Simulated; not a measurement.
# BeCl: one candidate structure

Where does BeCl go from the start given, random cell with space group Ama2 (No. 40)?

Computed with an electronic-structure code (DFT PBE, scalar-relativistic, plane waves, PAW, unless a step's input says otherwise).

**1. The starting structure**

Symmetry: Ama2, No. 40, orthorhombic system. Conventional cell: a = 6.724 Å, b = 4.396 Å, c = 5.575 Å, α = 90.00°, β = 90.00°, γ = 90.00°. Be (site symmetry m) is surrounded by 2 Cl at 1.63 to 2.27 Å. Cl (site symmetry m) is surrounded by 2 Be at 1.63 to 2.27 Å.

As a file:

```cif
data_structure
_symmetry_space_group_name_H-M 'P 1'
_symmetry_Int_Tables_number 1
_cell_length_a 6.7244
_cell_length_b 3.5499
_cell_length_c 3.5499
_cell_angle_alpha 76.521
_cell_angle_beta 90.000
_cell_angle_gamma 90.000
_cell_volume 82.40
loop_
_atom_site_label
_atom_site_type_symbol
_atom_site_fract_x
_atom_site_fract_y
_atom_site_fract_z
_atom_site_occupancy
Be1 Be 0.75000 0.36789 0.70123 1
Be2 Be 0.25000 0.70123 0.36789 1
Cl1 Cl 0.25000 0.46824 0.82275 1
Cl2 Cl 0.75000 0.82275 0.46824 1
```

This is candidate A: random cell with space group Ama2 (No. 40).

**2. Coarse relaxation (candidate A)**

File input.yaml:

```yaml
crystal:
  lattice:
    - [6.7244256405, 0.0, 0.0]
    - [0.0, 2.1982076274, 2.7873780058]
    - [0.0, -2.1982076274, 2.7873780058]
  atoms:
    - { symbol: Be, position: [0.75, 0.3678923216, 0.701225655] }
    - { symbol: Be, position: [0.25, 0.701225655, 0.3678923216] }
    - { symbol: Cl, position: [0.25, 0.4682388001, 0.8227462667] }
    - { symbol: Cl, position: [0.75, 0.8227462667, 0.4682388001] }
basis:
  ecutwfc: 420
kpoints:
  mp_grid: { grid: [4, 6, 6] }
hamiltonian:
  xc: pbe
scf:
  occupations: { method: gaussian, width: 0.1 }
  lower_state_search: "off"
output:
  forces: true
  stress: true
  eigenvalues: true
relax:
  adjacent_minimum: "off"
  f_tol: 0.04
  max_steps: 70
  cell: { stress_tol: 0.4 }
```

Launch:

```bash
> dft run input.yaml --threads 1 --pin off --max-ram 2560MiB --backend cpu --events-out ev --progress --plain --runs-dir out
```

What it wrote:

```text
Warning: RAYON_NUM_THREADS=1 ignored (pool sized by the plan → 1); use --threads N
Engine: dft, x86_64-unknown-linux-gnu
Pseudopotentials: kind: paw
Pseudopotential: Be, paw, valence charge 2, recommended cutoff 420 eV (normal), Be.paw
Pseudopotential: Cl, paw, valence charge 7, recommended cutoff 420 eV (normal), Cl.paw
Functional definition: PBE
  parameter kappa = 0.804
  parameter beta = 0.06672455060314922
  exchange = pbe_x(kappa = kappa, mu = beta*pi^2/3)
  correlation = pbe_c(beta = beta)
Crystal: 4 atoms, lattice volume = 82.404 Å³
Basis set: ecut = 420 eV, 1621 PW (Γ), exchange–correlation on 90×48×48 points (8 copies of the dense FFT grid, shifted against one another)
Bands: 13, of which v1, the nominal top of the filled ones, is band 9 counted from 1 (8 counted from 0)
Symmetry: 4 space group operations
Space group: Ama2 (ITA 40), of the structure as read, at distance tolerance 4.4e-5 Å
k-points: 39 of 144 (time reversal used)
Non-local potential: Be, projectors of the file, l = 0: 2, l = 1: 2, l = 2: 1
Non-local potential: Cl, projectors of the file, l = 0: 2, l = 1: 2, l = 2: 2
PAW form: soft (Blöchl's): semilocal exchange-correlation on the pseudo side does not see the compensation charge
PAW one-centre angular grid: Be, 110 points (default); XC on 64 Gauss nodes
PAW one-centre angular grid: Cl, 110 points (default); XC on 64 Gauss nodes
Initial density: superposition of atomic densities (neutral atoms: chi_scale 0, normalization atom), corrected by the library's trained network
Initial wavefunctions: pseudopotential atomic-orbital guess
Functional: x = pbe(κ = 0.804, μ = 0.2195149727645171), c = pbe(β = 0.06672455060314922)
SCF iter   1: F=—  HF=-2341.235034 eV  |F-HF|=—  |Δ(HF+E_count)|=         —  Δρ=4.56e-3  dr2=1.79e-2  ethr=1.77e-3  ⟨swp⟩=6.0  Hψ=3461  notcnv=0
preconditioner: auto → Kerker (q_TF=auto, 2.117 Å⁻¹)  [metal: Δε(μ)=0.010 eV  Ē_g=7.975 eV  σ=0.100 eV  W_gap=0.06  n_scr=16 (ndim 8)  ℏωp=15.3 eV  f_vac=0.000  D(μ)=4.62/eV (n_scr^D=42)]
SCF iter   2: F=—  HF=-2341.227889 eV  |F-HF|=—  |Δ(HF+E_count)|=   7.15e-3  Δρ=2.79e-3  dr2=7.10e-3  ethr=9.95e-5  ⟨swp⟩=1.1  Hψ=822  notcnv=0
SCF iter   3: F=—  HF=-2341.227590 eV  |F-HF|=—  |Δ(HF+E_count)|=   3.00e-4  Δρ=6.27e-4  dr2=4.10e-4  ethr=3.94e-5  ⟨swp⟩=2.8  Hψ=860  notcnv=0
SCF iter   4: F=—  HF=-2341.227612 eV  |F-HF|=—  |Δ(HF+E_count)|=   2.27e-5  Δρ=3.19e-4  dr2=9.97e-5  ethr=2.28e-6  ⟨swp⟩=2.0  Hψ=780  notcnv=0
SCF iter   5: F=—  HF=-2341.227584 eV  |F-HF|=—  |Δ(HF+E_count)|=   2.85e-5  Δρ=1.06e-4  dr2=7.31e-6  ethr=5.54e-7  ⟨swp⟩=2.1  Hψ=809  notcnv=0
SCF iter   6: F=—  HF=-2341.227583 eV  |F-HF|=—  |Δ(HF+E_count)|=   5.48e-7  Δρ=2.41e-5  dr2=5.16e-7  ethr=4.06e-8  ⟨swp⟩=2.5  Hψ=879  notcnv=0
SCF iter   7: F=-2341.227584 eV  HF=-2341.227584 eV  |F-HF|=4.71e-9  |Δ(HF+E_count)|=   1.55e-7  Δρ=6.18e-6  dr2=3.94e-8  ethr=5.56e-10  ⟨swp⟩=6.1  Hψ=2628  notcnv=0
SCF 1 converged in 7 iterations: F = -2341.227584 eV  dr2 = 3.94e-8
relax step   1: F+E_penalty+E_count = -2341.22758351 eV  Δ(F+E_penalty+E_count) = +0.000e0 eV  max|allowed force component| = 5.695e0 eV/Å  Δτ_max = 0.0000 Å  P = +14.797 GPa  Ω = 82.404 Å³  (7 SCF iters, dr2 threshold 1.00e-7 eV, accepted)
Crystal: 4 atoms, lattice volume = 89.453 Å³
Basis set: ecut = 420 eV, 1725 PW (Γ), exchange–correlation on 90×48×48 points (8 copies of the dense FFT grid, shifted against one another)
Initial density: handed on by an earlier stage of this run
Initial wavefunctions: those handed on with the density
iter 1 solved again at ethr=6.00e-4 eV; its pass at ethr=3.10e-3 eV (dr2=1.08e-1 eV) is discarded
SCF iter   1: F=—  HF=-2342.133182 eV  |F-HF|=—  |Δ(HF+E_count)|=         —  Δρ=9.78e-3  dr2=1.07e-1  ethr=6.00e-4  ⟨swp⟩=1.0  Hψ=4089  notcnv=0
preconditioner: auto → Kerker (q_TF=auto, 2.089 Å⁻¹)  [metal: Δε(μ)=0.014 eV  Ē_g=7.754 eV  σ=0.100 eV  W_gap=0.08  n_scr=16 (ndim 8)  ℏωp=14.7 eV  f_vac=0.000  D(μ)=4.17/eV (n_scr^D=42)]
SCF iter   2: F=—  HF=-2342.106938 eV  |F-HF|=—  |Δ(HF+E_count)|=   2.62e-2  Δρ=5.20e-3  dr2=3.04e-2  ethr=5.97e-4  ⟨swp⟩=1.7  Hψ=704  notcnv=0
SCF iter   3: F=—  HF=-2342.097992 eV  |F-HF|=—  |Δ(HF+E_count)|=   8.95e-3  Δρ=8.61e-4  dr2=8.74e-4  ethr=1.69e-4  ⟨swp⟩=2.2  Hψ=816  notcnv=0
SCF iter   4: F=—  HF=-2342.097976 eV  |F-HF|=—  |Δ(HF+E_count)|=   1.62e-5  Δρ=2.24e-4  dr2=8.33e-5  ethr=4.86e-6  ⟨swp⟩=2.5  Hψ=868  notcnv=0
SCF iter   5: F=—  HF=-2342.098091 eV  |F-HF|=—  |Δ(HF+E_count)|=   1.16e-4  Δρ=7.57e-5  dr2=9.10e-6  ethr=4.63e-7  ⟨swp⟩=2.3  Hψ=788  notcnv=0
SCF iter   6: F=—  HF=-2342.098105 eV  |F-HF|=—  |Δ(HF+E_count)|=   1.39e-5  Δρ=2.12e-5  dr2=6.06e-7  ethr=5.06e-8  ⟨swp⟩=2.1  Hψ=747  notcnv=0
SCF iter   7: F=-2342.098107 eV  HF=-2342.098107 eV  |F-HF|=3.85e-8  |Δ(HF+E_count)|=   1.43e-6  Δρ=4.88e-6  dr2=2.67e-8  ethr=2.22e-9  ⟨swp⟩=6.0  Hψ=2579  notcnv=0
SCF 2 converged in 7 iterations: F = -2342.098107 eV  dr2 = 2.67e-8
relax step   2: F+E_penalty+E_count = -2342.09810664 eV  Δ(F+E_penalty+E_count) = -8.705e-1 eV  max|allowed force component| = 3.503e0 eV/Å  Δτ_max = 0.0750 Å  P = +8.266 GPa  Ω = 89.453 Å³  energy of the carried Pulay correction = -3.970e-4 eV  (7 SCF iters, dr2 threshold 4.00e-7 eV, accepted)
Crystal: 4 atoms, lattice volume = 93.814 Å³
Basis set: ecut = 420 eV, 1801 PW (Γ), exchange–correlation on 90×48×48 points (8 copies of the dense FFT grid, shifted against one another)
iter 1 solved again at ethr=8.80e-4 eV; its pass at ethr=3.10e-3 eV (dr2=1.58e-1 eV) is discarded
SCF iter   1: F=—  HF=-2342.952966 eV  |F-HF|=—  |Δ(HF+E_count)|=         —  Δρ=1.17e-2  dr2=1.57e-1  ethr=8.80e-4  ⟨swp⟩=1.0  Hψ=4187  notcnv=0
preconditioner: auto → Kerker (q_TF=auto, 2.072 Å⁻¹)  [metal: Δε(μ)=0.050 eV  Ē_g=7.496 eV  σ=0.100 eV  W_gap=0.27  n_scr=16 (ndim 8)  ℏωp=14.3 eV  f_vac=0.001  D(μ)=2.79/eV (n_scr^D=16)]
SCF iter   2: F=—  HF=-2342.915009 eV  |F-HF|=—  |Δ(HF+E_count)|=   3.80e-2  Δρ=6.36e-3  dr2=4.65e-2  ethr=8.71e-4  ⟨swp⟩=1.4  Hψ=615  notcnv=0
SCF iter   3: F=—  HF=-2342.901096 eV  |F-HF|=—  |Δ(HF+E_count)|=   1.39e-2  Δρ=9.97e-4  dr2=1.19e-3  ethr=2.58e-4  ⟨swp⟩=2.1  Hψ=871  notcnv=0
SCF iter   4: F=—  HF=-2342.901066 eV  |F-HF|=—  |Δ(HF+E_count)|=   3.05e-5  Δρ=2.66e-4  dr2=1.31e-4  ethr=6.61e-6  ⟨swp⟩=2.2  Hψ=860  notcnv=0
SCF iter   5: F=—  HF=-2342.900914 eV  |F-HF|=—  |Δ(HF+E_count)|=   1.51e-4  Δρ=9.65e-5  dr2=1.67e-5  ethr=7.29e-7  ⟨swp⟩=2.2  Hψ=826  notcnv=0
SCF iter   6: F=—  HF=-2342.900937 eV  |F-HF|=—  |Δ(HF+E_count)|=   2.29e-5  Δρ=2.77e-5  dr2=1.21e-6  ethr=9.29e-8  ⟨swp⟩=2.0  Hψ=747  notcnv=0
SCF iter   7: F=-2342.900940 eV  HF=-2342.900940 eV  |F-HF|=8.67e-8  |Δ(HF+E_count)|=   2.64e-6  Δρ=6.66e-6  dr2=5.68e-8  ethr=2.22e-9  ⟨swp⟩=6.8  Hψ=2683  notcnv=0
SCF 3 converged in 7 iterations: F = -2342.900940 eV  dr2 = 5.68e-8
relax step   3: F+E_penalty+E_count = -2342.90094006 eV  Δ(F+E_penalty+E_count) = -8.028e-1 eV  max|allowed force component| = 1.062e0 eV/Å  Δτ_max = 0.1481 Å  P = +1.702 GPa  Ω = 93.814 Å³  energy of the carried Pulay correction = -6.268e-4 eV  (7 SCF iters, dr2 threshold 4.00e-7 eV, accepted)
[... from here on, the SCF cycles and remarks between the steps are left out ...]
relax step   4: F+E_penalty+E_count = -2343.09778709 eV  Δ(F+E_penalty+E_count) = -1.968e-1 eV  max|allowed force component| = 2.681e-1 eV/Å  Δτ_max = 0.0759 Å  P = -0.534 GPa  Ω = 93.702 Å³  energy of the carried Pulay correction = -6.211e-4 eV  (6 SCF iters, dr2 threshold 4.00e-7 eV, accepted)
relax step   5: F+E_penalty+E_count = -2343.16829448 eV  Δ(F+E_penalty+E_count) = -7.051e-2 eV  max|allowed force component| = 1.299e-1 eV/Å  Δτ_max = 0.0284 Å  P = -0.034 GPa  Ω = 91.445 Å³  energy of the carried Pulay correction = -5.034e-4 eV  (6 SCF iters, dr2 threshold 4.00e-7 eV, accepted)
relax step   6: F+E_penalty+E_count = -2343.18659133 eV  Δ(F+E_penalty+E_count) = -1.830e-2 eV  max|allowed force component| = 5.260e-2 eV/Å  Δτ_max = 0.0768 Å  P = +0.240 GPa  Ω = 92.218 Å³  energy of the carried Pulay correction = -5.440e-4 eV  (6 SCF iters, dr2 threshold 4.00e-7 eV, accepted)
relax step   7: F+E_penalty+E_count = -2343.20065581 eV  Δ(F+E_penalty+E_count) = -1.406e-2 eV  max|allowed force component| = 1.776e-1 eV/Å  Δτ_max = 0.1850 Å  P = +0.032 GPa  Ω = 95.045 Å³  energy of the carried Pulay correction = -6.897e-4 eV  (7 SCF iters, dr2 threshold 4.00e-7 eV, accepted)
relax step   8: F+E_penalty+E_count = -2343.21542464 eV  Δ(F+E_penalty+E_count) = -1.477e-2 eV  max|allowed force component| = 1.597e-1 eV/Å  Δτ_max = 0.1236 Å  P = -0.105 GPa  Ω = 95.140 Å³  energy of the carried Pulay correction = -6.945e-4 eV  (6 SCF iters, dr2 threshold 4.00e-7 eV, accepted)
relax step   9: F+E_penalty+E_count = -2343.24469856 eV  Δ(F+E_penalty+E_count) = -2.927e-2 eV  max|allowed force component| = 1.299e-1 eV/Å  Δτ_max = 0.1948 Å  P = -0.501 GPa  Ω = 94.545 Å³  energy of the carried Pulay correction = -6.643e-4 eV  (6 SCF iters, dr2 threshold 4.00e-7 eV, accepted)
relax step  10: F+E_penalty+E_count = -2343.29104642 eV  Δ(F+E_penalty+E_count) = -4.635e-2 eV  max|allowed force component| = 1.996e-1 eV/Å  Δτ_max = 0.1948 Å  P = +0.014 GPa  Ω = 90.432 Å³  energy of the carried Pulay correction = -4.496e-4 eV  (7 SCF iters, dr2 threshold 4.00e-7 eV, accepted)
relax step  11: F+E_penalty+E_count = -2343.35163212 eV  Δ(F+E_penalty+E_count) = -6.059e-2 eV  max|allowed force component| = 2.319e-1 eV/Å  Δτ_max = 0.1950 Å  P = +0.022 GPa  Ω = 87.709 Å³  energy of the carried Pulay correction = -3.018e-4 eV  (6 SCF iters, dr2 threshold 4.00e-7 eV, accepted)
relax step  12: F+E_penalty+E_count = -2343.47902144 eV  Δ(F+E_penalty+E_count) = -1.274e-1 eV  max|allowed force component| = 1.656e-1 eV/Å  Δτ_max = 0.1948 Å  P = -1.378 GPa  Ω = 84.161 Å³  energy of the carried Pulay correction = -1.021e-4 eV  (7 SCF iters, dr2 threshold 4.00e-7 eV, accepted)
relax step  13: F+E_penalty+E_count = -2343.54871830 eV  Δ(F+E_penalty+E_count) = -6.970e-2 eV  max|allowed force component| = 8.938e-2 eV/Å  Δτ_max = 0.1950 Å  P = -0.275 GPa  Ω = 80.453 Å³  energy of the carried Pulay correction = +1.160e-4 eV  (6 SCF iters, dr2 threshold 4.00e-7 eV, accepted)
relax step  14: F+E_penalty+E_count = -2343.64490659 eV  Δ(F+E_penalty+E_count) = -9.619e-2 eV  max|allowed force component| = 1.255e-1 eV/Å  Δτ_max = 0.0840 Å  P = +0.262 GPa  Ω = 76.219 Å³  energy of the carried Pulay correction = +3.774e-4 eV  (6 SCF iters, dr2 threshold 4.00e-7 eV, accepted)
relax step  15: F+E_penalty+E_count = -2343.76148308 eV  Δ(F+E_penalty+E_count) = -1.166e-1 eV  max|allowed force component| = 1.085e-1 eV/Å  Δτ_max = 0.0130 Å  P = -0.103 GPa  Ω = 73.349 Å³  energy of the carried Pulay correction = +5.628e-4 eV  (5 SCF iters, dr2 threshold 4.00e-7 eV, accepted)
relax step  16: F+E_penalty+E_count = -2343.87787516 eV  Δ(F+E_penalty+E_count) = -1.164e-1 eV  max|allowed force component| = 1.084e-1 eV/Å  Δτ_max = 0.0044 Å  P = -0.242 GPa  Ω = 70.531 Å³  energy of the carried Pulay correction = +7.516e-4 eV  (5 SCF iters, dr2 threshold 4.00e-7 eV, accepted)
relax step  17: F+E_penalty+E_count = -2343.96894079 eV  Δ(F+E_penalty+E_count) = -9.107e-2 eV  max|allowed force component| = 1.105e-1 eV/Å  Δτ_max = 0.0227 Å  P = +0.177 GPa  Ω = 67.610 Å³  energy of the carried Pulay correction = +9.548e-4 eV  (5 SCF iters, dr2 threshold 4.00e-7 eV, accepted)
relax step  18: F+E_penalty+E_count = -2344.07920910 eV  Δ(F+E_penalty+E_count) = -1.103e-1 eV  max|allowed force component| = 2.719e-2 eV/Å  Δτ_max = 0.1311 Å  P = +0.430 GPa  Ω = 65.524 Å³  energy of the carried Pulay correction = +1.105e-3 eV  (6 SCF iters, dr2 threshold 4.00e-7 eV, accepted)
relax step  19: F+E_penalty+E_count = -2344.11672762 eV  Δ(F+E_penalty+E_count) = -3.752e-2 eV  max|allowed force component| = 9.559e-2 eV/Å  Δτ_max = 0.1068 Å  P = +0.829 GPa  Ω = 63.655 Å³  energy of the carried Pulay correction = +1.243e-3 eV  (6 SCF iters, dr2 threshold 4.00e-7 eV, accepted)
relax step  20: F+E_penalty+E_count = -2344.10885582 eV  Δ(F+E_penalty+E_count) = +7.872e-3 eV  max|allowed force component| = 1.206e-1 eV/Å  Δτ_max = 0.0575 Å  P = -0.882 GPa  Ω = 65.604 Å³  energy of the carried Pulay correction = +1.099e-3 eV  (5 SCF iters, dr2 threshold 4.00e-7 eV, rejected (line search))
relax step  21: F+E_penalty+E_count = -2344.12569977 eV  Δ(F+E_penalty+E_count) = -8.972e-3 eV  max|allowed force component| = 3.281e-2 eV/Å  Δτ_max = 0.0271 Å  P = -0.199 GPa  Ω = 64.838 Å³  energy of the carried Pulay correction = +1.155e-3 eV  (6 SCF iters, accepted)
relax step  22: F+E_penalty+E_count = -2344.14678314 eV  Δ(F+E_penalty+E_count) = -2.108e-2 eV  max|allowed force component| = 4.427e-2 eV/Å  Δτ_max = 0.0000 Å  P = +0.072 GPa  Ω = 64.838 Å³  stress off target by 5.30e-1 GPa  SCF on the basis re-selected at this cell (its energy is not comparable with the rows above)  (5 SCF iters)
relax step  23: F+E_penalty+E_count = -2344.14925027 eV  Δ(F+E_penalty+E_count) = -2.467e-3 eV  max|allowed force component| = 8.784e-3 eV/Å  Δτ_max = 0.0135 Å  P = +0.031 GPa  Ω = 64.891 Å³  energy of the carried Pulay correction = +3.351e-6 eV  (4 SCF iters, dr2 threshold 4.00e-7 eV, accepted)
iter 1 solved again at ethr=1.80e-7 eV; its pass at ethr=3.10e-3 eV (dr2=3.25e-5 eV) is discarded
SCF iter   1: F=—  HF=-2344.149246 eV  |F-HF|=—  |Δ(HF+E_count)|=         —  Δρ=1.79e-5  dr2=1.51e-7  ethr=1.80e-7  ⟨swp⟩=3.1  Hψ=4775  notcnv=0
preconditioner: auto → Kerker (q_TF=auto, 2.203 Å⁻¹)  [metal: Δε(μ)=0.030 eV  Ē_g=11.431 eV  σ=0.100 eV  W_gap=0.17  n_scr=16 (ndim 8)  ℏωp=19.6 eV  f_vac=0.000  D(μ)=1.60/eV (n_scr^D=6)]
SCF iter   2: F=—  HF=-2344.149250 eV  |F-HF|=—  |Δ(HF+E_count)|=   4.77e-6  Δρ=1.00e-5  dr2=6.18e-8  ethr=8.40e-10  ⟨swp⟩=2.1  Hψ=843  notcnv=0
SCF iter   3: F=—  HF=-2344.149250 eV  |F-HF|=—  |Δ(HF+E_count)|=   1.31e-7  Δρ=2.36e-6  dr2=5.25e-9  ethr=3.43e-10  ⟨swp⟩=2.3  Hψ=857  notcnv=0
SCF iter   4: F=-2344.149250 eV  HF=-2344.149250 eV  |F-HF|=4.25e-10  |Δ(HF+E_count)|=   2.46e-9  Δρ=6.63e-7  dr2=3.10e-10  ethr=1.42e-11  ⟨swp⟩=4.8  Hψ=2064  notcnv=0
SCF 24 converged in 4 iterations: F = -2344.149250 eV  dr2 = 3.10e-10
relax step  24: F+E_penalty+E_count = -2344.14925042 eV  Δ(F+E_penalty+E_count) = -1.502e-7 eV  max|allowed force component| = 8.794e-3 eV/Å  Δτ_max = 0.0000 Å  P = +0.031 GPa  Ω = 64.891 Å³  stress off target by 1.61e-1 GPa  SCF on the basis re-selected at this cell (its energy is not comparable with the rows above)  (4 SCF iters)
basis re-selected at this cell: Δ(F+E_penalty+E_count) = -1.502e-7 eV, ΔP = +0.000 GPa vs the last step (what re-selecting the basis moved, of the pressure what is left beyond the Pulay correction that the steps carried, after the strain that the cell walked since its last selection, with what the two solves' SCF thresholds leave and, on support functions, any second-order correction that the steps lacked; it is no measure of the basis error at this ecutwfc). This SCF's stress stands 1.61e-1 GPa from its target on what of the cell is left free (relax.cell.stress_tol is 4.00e-1 GPa) and its largest allowed force component is 8.79e-3 eV/Å (relax.f_tol is 4.00e-2 eV/Å): within both
SCF converged after 4 iterations
Free energy (F): -2344.149250 eV
Harris-Foulkes:  -2344.149250 eV  (|F-HF|=4.25e-10)
Internal energy: -2344.141243 eV  (E = F + TS)
E sigma→0 (E₀):  -2344.145246 eV
Entropy (-TS):   -0.008008 eV (-2.002 meV/atom)
Fermi energy:    6.741973 eV
--- Per-component energies (eV) ---
  E_band       = -32.089895
  E_kinetic    = 358.200917
  E_local      = -459.096450  (includes V_loc(G=0)·N_el)
  E_nonlocal   = 65.971104
  E_hartree    = 140.272958
  E_xc         = -250.580394
  E_vxc        = -281.672093  (∫ρ·V_xc dr)
  E_paw        = -1437.098977  (= ΣΔE_a)
  E_vpaw       = 3.960574  (= ΣTr[D̂ρ^β])
  E_aug_tail   = 0.000180  (compensation charges beyond the density's cutoff)
  E_ewald      = -761.810580
  E_smearing   = -0.008008  (= −TS)
  E_closure    = -0.000000  (closes the sum)
  Σ components = -2344.149250   (vs F -2344.149250, Δ=0.00e0)
--- Forces (eV/Å), atoms counted from 1 ---
  atom   1  Be    -0.00000000     0.00096264     0.00051845
  atom   2  Be     0.00000000    -0.00096264     0.00051845
  atom   3  Cl     0.00000000    -0.00879390    -0.00051855
  atom   4  Cl    -0.00000000     0.00879390    -0.00051855
  max |Σ_I F_I| component: 1.93e-7 eV/Å
--- Stress (GPa, compression-positive) ---
       -0.160638       0.000000       0.000000
        0.000000       0.119889      -0.000000
        0.000000      -0.000000       0.134276
  P = ⅓ Tr σ = 0.0312 GPa (0.312 kbar)
--- Band table (eV; the first three rows and the last of 39) ---
  k-point 0: bands = ["-12.0706", "-11.0999", "-1.1936", "0.4017", "0.6634", "0.6761", "1.0306", "2.8129", "5.0726", "8.0691", "8.5981", "9.3005", "9.4096"]
  k-point 1: bands = ["-11.9624", "-11.0608", "-0.9580", "-0.4905", "0.2893", "0.4875", "0.8764", "2.7172", "6.0134", "7.8724", "8.5209", "9.4804", "10.1050"]
  k-point 2: bands = ["-11.7160", "-10.9967", "-1.7220", "-0.6229", "-0.3444", "0.2218", "0.7853", "2.3587", "6.6939", "7.4347", "8.6819", "9.9420", "11.4430"]
  k-point 38: bands = ["-11.0725", "-11.0725", "-1.8745", "-1.8745", "-0.6379", "-0.6379", "1.8214", "1.8214", "5.6939", "5.6939", "10.7147", "10.7147", "12.8035"]
--- Relaxed structure (22 steps of the walk, 21 accepted, 2 SCFs on fresh bases) ---
  F+E_penalty+E_count = -2344.14925042 eV   max|allowed force component| = 8.794e-3 eV/Å   (the final SCF, on the basis selected at the relaxed cell)
  cell:  # Å, volume = 64.8906 Å³
    - [5.417078712314224, 0.0, 0.0]
    - [0.0, 2.915323404956092, 2.054469809791246]
    - [0.0, -2.915323404956092, 2.054469809791246]
  atoms:
    - { symbol: Be, position: [0.7499999999999999, 0.10939209492015278, 1.0706003347347175] }
    - { symbol: Be, position: [0.24999999999999997, 1.0706003347347175, 0.10939209492015278] }
    - { symbol: Cl, position: [0.24999999999999997, 0.7175380638416199, 0.4625725499035095] }
    - { symbol: Cl, position: [0.7499999999999999, 0.4625725499035095, 0.7175380638416199] }
```

Run time: 88 s. Hardware: 1 thread of Intel Xeon Platinum 8488C (Sapphire Rapids), shared host; peak memory 0.4 GiB.

Relaxation path:

| step | energy from step 1 (eV/cell) | largest force component (eV/Å) | pressure (GPa) | volume (Å³) |
| --- | --- | --- | --- | --- |
| 1 | 0.0000 | 5.6951 | 14.80 | 82.40 |
| 2 | -0.8705 | 3.5030 | 8.27 | 89.45 |
| 3 | -1.6734 | 1.0623 | 1.70 | 93.81 |
| 4 | -1.8702 | 0.2681 | -0.53 | 93.70 |
| 5 | -1.9407 | 0.1299 | -0.03 | 91.45 |
| 6 | -1.9590 | 0.0526 | 0.24 | 92.22 |
| 7 | -1.9731 | 0.1776 | 0.03 | 95.04 |
| 8 | -1.9878 | 0.1597 | -0.11 | 95.14 |
| 9 | -2.0171 | 0.1299 | -0.50 | 94.55 |
| 10 | -2.0635 | 0.1996 | 0.01 | 90.43 |
| 11 | -2.1240 | 0.2319 | 0.02 | 87.71 |
| 12 | -2.2514 | 0.1656 | -1.38 | 84.16 |
| 13 | -2.3211 | 0.0894 | -0.28 | 80.45 |
| 14 | -2.4173 | 0.1255 | 0.26 | 76.22 |
| 15 | -2.5339 | 0.1085 | -0.10 | 73.35 |
| 16 | -2.6503 | 0.1084 | -0.24 | 70.53 |
| 17 | -2.7414 | 0.1105 | 0.18 | 67.61 |
| 18 | -2.8516 | 0.0272 | 0.43 | 65.52 |
| 19 | -2.8891 | 0.0956 | 0.83 | 63.66 |
| 20 | -2.8813 | 0.1206 | -0.88 | 65.60 |
| 21 | -2.8981 | 0.0328 | -0.20 | 64.84 |
| 22 | -2.9192 | 0.0443 | 0.07 | 64.84 |
| 23 | -2.9217 | 0.0088 | 0.03 | 64.89 |
| 24 | -2.9217 | 0.0088 | 0.03 | 64.89 |

Step 1 is the start. Steps 22, 24 each repeat the geometry before them on a plane-wave basis chosen anew, so the energy can jump there without any move. Step 20 was tried and not accepted.

Lengths and angles in the start's conventional setting:

|  | before | after | change |
| --- | --- | --- | --- |
| a (Å) | 6.724 | 5.417 | -19.4 % |
| b (Å) | 4.396 | 5.831 | +32.6 % |
| c (Å) | 5.575 | 4.109 | -26.3 % |
| volume (Å³/atom) | 20.60 | 16.22 | -21.3 % |
| shortest distance (Å) | 1.634 | 2.059 | +26.0 % |
| space group (0.01 Å) | Ama2 | Cmcm | changed |

(Continued in part 2 of 3.)
